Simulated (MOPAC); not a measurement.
# SiSeF3 (SMILES F[Si](F)(F)[Se]) at PM6-D3H4

What is the vertical ionisation energy of SiSeF3 at PM6-D3H4? 

Program for the calculation: MOPAC 23.2.5.

8 further runs of the same task are left out: 8 set aside as unsound or not needed.

## (1) The structure to begin with

SiSeF3 has 5 atoms, charge 0, and is taken as a doublet. As SMILES, `F[Si](F)(F)[Se]`. The shape was relaxed beforehand at PM6-D3H4.

Bond lengths: F1–Si2 1.570 Å, Si2–F3 1.565 Å, Si2–F4 1.569 Å, Si2–Se5 2.159 Å. Angles: F1–Si2–F3 107.5°, F1–Si2–F4 104.4°, F1–Si2–Se5 113.2°, F3–Si2–F4 108.0°, F3–Si2–Se5 110.6°, F4–Si2–Se5 112.8°.

## (2) Vibrational wavenumbers at PM6-D3H4

The input, calc.mop:

```
PM6-D3H4 THERMO(298,398,100) FORCE DOUBLET UHF AUX(PRECISION=9) THREADS=1
F3SeSi, PM6-D3H4
F[Si](F)(F)[Se]
F 0.004955 1 0.040985 1 1.594345 1
Si 0.043069 1 -0.061383 1 0.028634 1
F -0.433489 1 -1.500999 1 -0.359910 1
F 1.564718 1 0.059232 1 -0.334187 1
Se -1.172461 1 1.430184 1 -0.949868 1
```

The run is started by

```console
$ mopac calc.mop
```

calc.out:

```text
MOPAC v23.2.5
PM6-D3H4 CALCULATION RESULTS
[...]
           Empirical Formula: F3 Si Se  =     5 atoms
      MOLECULAR POINT GROUP   :   C1
[...]
 DIPOLE           X         Y         Z       TOTAL
 POINT-CHG.     1.214    -1.461     2.360     3.029
 HYBRID        -0.431     0.573    -0.871     1.128
 SUM            0.784    -0.888     1.489     1.903
          GRADIENT NORM =   0.02212
[...]
          ZERO POINT ENERGY       5.077 KCAL/MOL
[...]
 FREQUENCY           109.37         Si2 -- F 4         +43.2% ( 83.8%)      0.1%
[...]
 FREQUENCY           171.49         Si2 -- F 3         +29.4% ( 92.5%)      0.2%
[...]
 FREQUENCY           408.94         Si2 -- Se5         +31.7% ( 93.8%)    100.0%
[...]
 FREQUENCY           666.41         Si2 -- F 3         +30.8% ( 72.7%)     56.8%
[...]
 FREQUENCY           753.20         Si2 -- F 4         +37.2% ( 82.5%)     87.8%
[...]
 FREQUENCY           775.49         Si2 -- F 3         +38.5% ( 84.4%)     93.7%
[...]
   TEMP. (K)   PARTITION FUNCTION   H.O.F.    ENTHALPY  HEAT CAPACITY ENTROPY
                                   KCAL/MOL   CAL/MOLE    CAL/K/MOL  CAL/K/MOL
 298.00  VIB.     0.1936D+02                  2201.0843    13.0069    13.2745
         ROT.     0.2795D+06                   888.2803     2.9808    27.9016
         INT.     0.5410D+07                  3089.3646    15.9877    41.1760
         TRA.     0.2031D+28                  1480.4672     4.9680    41.1911
         TOT.                     -262.178    4569.8318    20.9557    82.3671
 298.00  VIB.     0.1936D+02                  2201.0843    13.0069    13.2745
         ROT.     0.2795D+06                   888.2803     2.9808    27.9016
[...]
           FORCE CONSTANT IN CARTESIAN COORDINATES (Millidynes/A)
    ATOM   CHEMICAL       X               Y               Z
   NUMBER   SYMBOL  FORCE CONSTANT  FORCE CONSTANT  FORCE CONSTANT
      1       F        3.394840        0.187204        0.285451
      2      Si        5.038826        4.992521        4.593322
      3       F        0.452400        3.086188        0.270014
      4       F        0.456065        0.743253        2.651760
      5      Se        0.499573        0.655490        1.435713
[...]
 * JOB ENDED NORMALLY *
[...]
```

Wall time 1.4 s (1 thread of AMD EPYC 9R45 (Zen 5), shared host).

## (3) The singlet cation: a single-point energy at PM6-D3H4

The input, f3sesi.mop:

```
1SCF DISP CHARGE=1 PM6-D3H4 AUX(PRECISION=6) T=10M THREADS=1
F3SeSi energy

F      0.004955 1     0.040985 1     1.594345 1
Si     0.043069 1    -0.061383 1     0.028634 1
F     -0.433489 1    -1.500999 1    -0.359910 1
F      1.564718 1     0.059232 1    -0.334187 1
Se    -1.172461 1     1.430184 1    -0.949868 1
```

The run is started by

```console
$ mopac f3sesi.mop
```

f3sesi.out:

```text
MOPAC v23.2.5
PM6-D3H4 CALCULATION RESULTS
[...]
           Empirical Formula: F3 Si Se  =     5 atoms
      MOLECULAR POINT GROUP   :   C1
[...]
     SCF FIELD WAS ACHIEVED
[...]
                              SUM =        -11.45646 KCAL/MOL = FINAL HEAT OF FORMATION
          TOTAL ENERGY            =      -1622.18112 EV
          ELECTRONIC ENERGY       =      -3494.15854 EV
          CORE-CORE REPULSION     =       1871.97742 EV
          COSMO AREA              =        115.60 SQUARE ANGSTROMS
          COSMO VOLUME            =        105.07 CUBIC ANGSTROMS
          IONIZATION POTENTIAL    =         15.365206 EV
          HOMO LUMO ENERGIES (EV) =        -15.365-10.663
          NO. OF FILLED LEVELS    =         15
          MOLECULAR WEIGHT        =        164.0407         POINT GROUP:  C1
[...]
                             CARTESIAN COORDINATES
   1    F        0.004955000     0.040985000     1.594345000
   2   Si        0.043069000    -0.061383000     0.028634000
   3    F       -0.433489000    -1.500999000    -0.359910000
   4    F        1.564718000     0.059232000    -0.334187000
   5   Se       -1.172461000     1.430184000    -0.949868000
           Empirical Formula: F3 Si Se  =     5 atoms
      MOLECULAR POINT GROUP   :   C1
[...]
              NET ATOMIC CHARGES AND DIPOLE CONTRIBUTIONS
  ATOM NO.   TYPE          CHARGE      No. of ELECS.   s-Pop       p-Pop       d-Pop
    1          F          -0.248587        7.2486     1.93092     5.31767
    2         Si           0.942854        3.0571     0.83280     0.87602     1.34833
    3          F          -0.243443        7.2434     1.92989     5.31355
    4          F          -0.247939        7.2479     1.93077     5.31717
    5         Se           0.797115        5.2029     1.99672     3.20617
 DIPOLE           X         Y         Z       TOTAL
 POINT-CHG.    -3.613     4.357    -2.920     6.369
 HYBRID         0.360    -0.479     0.283     0.663
 SUM           -3.253     3.877    -2.637     5.707
[...]
 * JOB ENDED NORMALLY *
[...]
```

It took 0.04 s on 1 thread of AMD EPYC 9R45 (Zen 5), shared host.

## (4) What came out

At PM6-D3H4:

| quantity | value |
| --- | --- |
| run 2, PM6-D3H4: heat of formation | -262.2 kcal/mol |
| run 2, PM6-D3H4: lowest harmonic wavenumber | 109 cm⁻¹ |
| run 2, PM6-D3H4: highest harmonic wavenumber | 775 cm⁻¹ |
| run 2, PM6-D3H4: zero-point energy | 21.2 kJ/mol |
| singlet cation: total energy | -59.61406 Eh |
| singlet cation: HOMO energy | -15.37 eV |
| singlet cation: LUMO energy | -10.66 eV |
| singlet cation: HOMO–LUMO gap | 4.70 eV |
| singlet cation: dispersion energy | -0.33 kJ/mol |
| singlet cation: heat of formation | -11.5 kcal/mol |
| vertical ionisation energy (to the singlet cation) | 10.872 eV |

In words: Removing an electron at fixed nuclei costs 10.87 eV (251 kcal/mol). Only the singlet of the ionised species was computed; a triplet could lie lower. All 9 modes (run 2, PM6-D3H4) are real, so the shape is a minimum at this level.
